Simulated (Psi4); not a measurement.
# B2PLYP/def2-SVP (density fitting for correlation) run of SiHCl2OF (SMILES O[Si](F)(Cl)Cl)

What is the vertical ionisation energy of SiHCl2OF at B2PLYP/def2-SVP (density fitting for correlation)? 

The results are computed with Psi4 1.11.

5 further runs of the same task are left out: 2 that didn't finish, 3 set aside as unsound or not needed. Runs told in other sessions of the task aren't counted.

### 1 The structure to begin with

SiHCl2OF: 6 atoms, total charge 0, spin state singlet. SMILES: `O[Si](F)(Cl)Cl`. The shape is that of a PBE0-D4/def2-TZVP optimisation. This is one conformer, not always the lowest.

Bond lengths: O1–Si2 1.612 Å, Si2–F3 1.579 Å, Si2–Cl4 2.026 Å, Si2–Cl5 2.011 Å, O1–H6 0.959 Å. Angles: O1–Si2–F3 111.1°, O1–Si2–Cl4 111.7°, O1–Si2–Cl5 107.8°, F3–Si2–Cl4 106.6°, F3–Si2–Cl5 108.3°, Cl4–Si2–Cl5 111.3°, Si2–O1–H6 118.9°.

### 2 A single-point energy at B2PLYP/def2-SVP (density fitting for correlation)

Input file run.py:

```python
import psi4

psi4.set_memory(2200000000)
psi4.set_num_threads(1)
psi4.set_output_file('cl2fhosi.out', False)

mol = psi4.geometry("""
O     -0.507700     0.453700     1.122500
Si     0.219500     0.013400    -0.247400
F      1.583200    -0.726700     0.044400
Cl    -0.921300    -1.272900    -1.319600
Cl     0.618000     1.683900    -1.294500
H     -0.949600    -0.215500     1.648500
symmetry c1
no_reorient
no_com
""")

psi4.set_options({
    'basis': 'def2-SVP',
    'puream': True,
    'e_convergence': 1e-09,
    'd_convergence': 1e-08,
    'scf_type': 'pk',
    'dft_radial_points': 99,
    'dft_spherical_points': 590,
    'num_frozen_docc': 17,
})

E, wfn = psi4.energy('b2plyp', molecule=mol, return_wfn=True)
print('E =', round(E, 9))
```

Run with:

```sh
$ python run.py
```

cl2fhosi.out:

```text
Psi4 1.11 release

   => Loading Basis Set <=

    Name: DEF2-SVP
    Role: ORBITAL
    Keyword: BASIS

         ---------------------------------------------------------
                                   SCF
                              RKS Reference
                        1 Threads,   2098 MiB Core
         ---------------------------------------------------------

  ==> Geometry <==

    Molecular point group: c1
    Full point group: C1

    Geometry (in Angstrom), charge = 0, multiplicity = 1:

       Center              X                  Y                   Z               Mass
    ------------   -----------------  -----------------  -----------------  -----------------
         O           -0.507700000000     0.453700000000     1.122500000000    15.994914619570
         SI           0.219500000000     0.013400000000    -0.247400000000    27.976926534650
         F            1.583200000000    -0.726700000000     0.044400000000    18.998403162730
         CL          -0.921300000000    -1.272900000000    -1.319600000000    34.968852682000
         CL           0.618000000000     1.683900000000    -1.294500000000    34.968852682000
         H           -0.949600000000    -0.215500000000     1.648500000000     1.007825032230

  Running in c1 symmetry.

  Rotational constants: A =      0.07923  B =      0.06327  C =      0.04936 [cm^-1]
  Rotational constants: A =   2375.22553  B =   1896.89898  C =   1479.76205 [MHz]
  Nuclear repulsion =  382.547113407934035

  Charge       = 0
  Multiplicity = 1
  Electrons    = 66
  Nalpha       = 33
  Nbeta        = 33

  ==> Algorithm <==

  SCF Algorithm Type is PK.
  DIIS enabled.
  MOM disabled.
  Fractional occupation disabled.
  Guess Type is SAD.
  Energy threshold   = 1.00e-09
  Density threshold  = 1.00e-08
  Integral threshold = 1.00e-12

  ==> Primary Basis <==

  Basis Set: DEF2-SVP
    Blend: DEF2-SVP
    Number of shells: 39
    Number of basis functions: 87
    Number of Cartesian functions: 92
    Spherical Harmonics?: true
    Max angular momentum: 2

  ==> DFT Potential <==

   => LibXC <=

    Version 7.1.2

   => Composite Functional: B2PLYP <=

    B2PLYP Double Hybrid Exchange-Correlation Functional

    Deriv               =              1
    GGA                 =           TRUE
    Meta                =          FALSE

    Exchange Hybrid     =           TRUE
    MP2 Hybrid          =           TRUE

   => Exchange Functionals <=

    0.4700     XC_GGA_X_B88

   => Exact (HF) Exchange <=

    0.5300               HF

   => Correlation Functionals <=

    0.7300     XC_GGA_C_LYP

   => MP2 Correlation <=

    0.2700       MP2

   => LibXC Density Thresholds  <==

    XC_GGA_C_LYP:  1.00E-14
    XC_GGA_X_B88:  1.00E-15

   => Molecular Quadrature <=

    Radial Scheme          =       TREUTLER
    Pruning Scheme         =           NONE
    Nuclear Scheme         =       TREUTLER

    Blocking Scheme        =         OCTREE
    BS radius alpha        =              1
    Pruning alpha          =              1
    Radial Points          =             99
    Spherical Points       =            590
    Total Points           =         329826
    Total Blocks           =           2428
    Max Points             =            256
    Max Functions          =             83
    Weights Tolerance      =       1.00E-15

  ==> Integral Setup <==

  Using in-core PK algorithm.
   Calculation information:
      Number of atoms:                   6
      Number of AO shells:              39
      Number of primitives:             83
      Number of atomic orbitals:        92
      Number of basis functions:        87

      Integral cutoff                 1.00e-12
      Number of threads:                 1

  Performing in-core PK
  Using 14657412 doubles for integral storage.
  We computed 248133 shell quartets total.
  Whereas there are 304590 unique shell quartets.

  ==> DiskJK: Disk-Based J/K Matrices <==

    J tasked:                  Yes
    K tasked:                  Yes
    wK tasked:                  No
    Memory [MiB]:              978
    Schwarz Cutoff:          1E-12

  Cached 100.0% of DFT collocation blocks in 0.581 [GiB].

  Minimum eigenvalue in the overlap matrix is 1.8401772627E-02.
  Reciprocal condition number of the overlap matrix is 4.6218088724E-03.
    Using symmetric orthogonalization.

  ==> Pre-Iterations <==

  SCF Guess: Superposition of Atomic Densities via on-the-fly atomic UHF (no occupation information).

   -------------------------
    Irrep   Nso     Nmo
   -------------------------
     A         87      87
   -------------------------
    Total      87      87
   -------------------------

  ==> Iterations <==

                        Total Energy        Delta E     RMS |[F,P]|

   @RKS iter SAD: -1384.14477503904368   -1.38414e+03   0.00000e+00
   @RKS iter   1: -1384.32481130457313   -1.80036e-01   7.07431e-03 ADIIS/DIIS
   @RKS iter   2: -1384.31614241146258    8.66889e-03   7.44922e-03 ADIIS/DIIS
   @RKS iter   3: -1384.46382401223650   -1.47682e-01   4.15825e-04 ADIIS/DIIS
   @RKS iter   4: -1384.46438617805075   -5.62166e-04   1.38287e-04 ADIIS/DIIS
   @RKS iter   5: -1384.46444063141030   -5.44534e-05   5.32523e-05 DIIS
   @RKS iter   6: -1384.46444877469298   -8.14328e-06   9.53209e-06 DIIS
   @RKS iter   7: -1384.46444905379303   -2.79100e-07   2.85551e-06 DIIS
   @RKS iter   8: -1384.46444908771150   -3.39185e-08   5.67370e-07 DIIS
   @RKS iter   9: -1384.46444908929448   -1.58298e-09   9.31281e-08 DIIS
   @RKS iter  10: -1384.46444908934586   -5.13865e-11   1.74580e-08 DIIS
   @RKS iter  11: -1384.46444908934677   -9.09495e-13   5.93024e-09 DIIS
  Energy and wave function converged.

  ==> Post-Iterations <==

   Electrons on quadrature grid:
      Ntotal   =   65.9999995909 ; deviation = -4.091e-07

    Orbital Energies [Eh]
    ---------------------

    Doubly Occupied:

       1A   -102.895970     2A   -102.893440     3A    -67.364036
       4A    -25.371907     5A    -19.766663     6A     -9.931343
       7A     -9.929005     8A     -7.576139     9A     -7.573900
      10A     -7.571442    11A     -7.571290    12A     -7.568978
      13A     -7.568912    14A     -5.762653    15A     -4.021707
      16A     -4.021498    17A     -4.020622    18A     -1.359869
      19A     -1.174659    20A     -0.975079    21A     -0.951838
      22A     -0.684178    23A     -0.624879    24A     -0.568719
      25A     -0.567560    26A     -0.530522    27A     -0.492686
      28A     -0.461579    29A     -0.454420    30A     -0.424948
      31A     -0.408756    32A     -0.400476    33A     -0.391717

    Virtual:

      34A      0.070854    35A      0.112817    36A      0.136999
      37A      0.159853    38A      0.185251    39A      0.209434
      40A      0.368417    41A      0.452769    42A      0.454071
      43A      0.477284    44A      0.511002    45A      0.574757
      46A      0.653302    47A      0.668360    48A      0.719602
      49A      0.738419    50A      0.828272    51A      0.851550
      52A      0.858855    53A      0.859768    54A      0.862487
      55A      0.867497    56A      0.916058    57A      0.921303
      58A      0.956776    59A      1.017478    60A      1.056478
      61A      1.064139    62A      1.074161    63A      1.091122
      64A      1.097837    65A      1.158633    66A      1.189474
      67A      1.261013    68A      1.305729    69A      1.387076
      70A      1.402162    71A      1.484493    72A      1.516863
      73A      1.545291    74A      1.575965    75A      1.767330
      76A      1.858975    77A      2.327363    78A      2.812381
      79A      2.979619    80A      3.068828    81A      3.189309
      82A      3.208419    83A      3.293789    84A      3.306925
      85A      3.333893    86A      3.706095    87A      3.809609

    Final Occupation by Irrep:
              A
    DOCC [    33 ]
    NA   [    33 ]
    NB   [    33 ]

  @RKS Final Energy: -1384.46444908934677

   => Energetics <=

    Nuclear Repulsion Energy =            382.5471134079340345
    One-Electron Energy =               -2677.1828277532672473
    Two-Electron Energy =                 956.4734440836475642
    DFT Exchange-Correlation Energy =     -46.3021788276610380
    Empirical Dispersion Energy =           0.0000000000000000
    VV10 Nonlocal Energy =                  0.0000000000000000
    Total Energy =                      -1384.4644490893467719

Computation Completed

Properties will be evaluated at   0.000000,   0.000000,   0.000000 [a0]

Properties computed using the SCF density matrix

 Multipole Moments:

 ------------------------------------------------------------------------------------
     Multipole            Electronic (a.u.)      Nuclear  (a.u.)        Total (a.u.)
 ------------------------------------------------------------------------------------

 L = 1.  Multiply by 2.5417464519 to convert [e a0] to [Debye]
 Dipole X            :        -14.0218483           13.5200456           -0.5018027
 Dipole Y            :         -7.9759263            7.6503672           -0.3255591
 Dipole Z            :         70.1544578          -69.6840288            0.4704290
 Magnitude           :                                                    0.7609850

 ------------------------------------------------------------------------------------

	total time  =          6 seconds =       0.10 minutes

   => Loading Basis Set <=

    Name: (DEF2-SVP AUX)
    Role: RIFIT
    Keyword: DF_BASIS_MP2

	 --------------------------------------------------------
	                          DF-MP2
	      2nd-Order Density-Fitted Moller-Plesset Theory
	              RMP2 Wavefunction,   1 Threads

	 --------------------------------------------------------

   => Auxiliary Basis Set <=

  Basis Set: (DEF2-SVP AUX)
    Blend: DEF2-SVP-RI
    Number of shells: 98
    Number of basis functions: 296
    Number of Cartesian functions: 344
    Spherical Harmonics?: true
    Max angular momentum: 3

	 --------------------------------------------------------
	                 NBF =    87, NAUX =   296
	 --------------------------------------------------------
	   CLASS    FOCC     OCC    AOCC    AVIR     VIR    FVIR
	   PAIRS      17      33      16      54      54       0
	 --------------------------------------------------------

	-----------------------------------------------------------
	 ==================> DF-MP2 Energies <====================
	-----------------------------------------------------------
	 Reference Energy          =   -1384.4644490893467719 [Eh]
	 Singles Energy            =      -0.0000000000000000 [Eh]
	 Same-Spin Energy          =      -0.2404295635310253 [Eh]
	 Opposite-Spin Energy      =      -0.6311729329034382 [Eh]
	 Correlation Energy        =      -0.8716024964344635 [Eh]
	 Total Energy              =   -1385.3360515857812061 [Eh]
	-----------------------------------------------------------
	 ================> DF-SCS-MP2 Energies <==================
	-----------------------------------------------------------
	 SCS Same-Spin Scale       =       0.3333333333333333 [-]
	 SCS Opposite-Spin Scale   =       1.2000000000000000 [-]
	 SCS Same-Spin Energy      =      -0.0801431878436751 [Eh]
	 SCS Opposite-Spin Energy  =      -0.7574075194841259 [Eh]
	 SCS Correlation Energy    =      -0.8375507073278010 [Eh]
	 SCS Total Energy          =   -1385.3019997966746359 [Eh]
	-----------------------------------------------------------

    B2PLYP Energy Summary
    ---------------------
    DFT Reference Energy                  = -1384.4644490893467719
    Scaled MP2 Correlation                =    -0.2353326740373052
    @Final double-hybrid DFT total energy = -1384.6997817633841805

	total time  =          0 seconds =       0.00 minutes
```

On the terminal:

```text
E = -1384.699781763
```

It took 6.9 s on 1 thread of Intel Xeon 6975P-C (Granite Rapids), shared host; peak memory 0.93 GiB.

(Continued in part 2 of 2.)
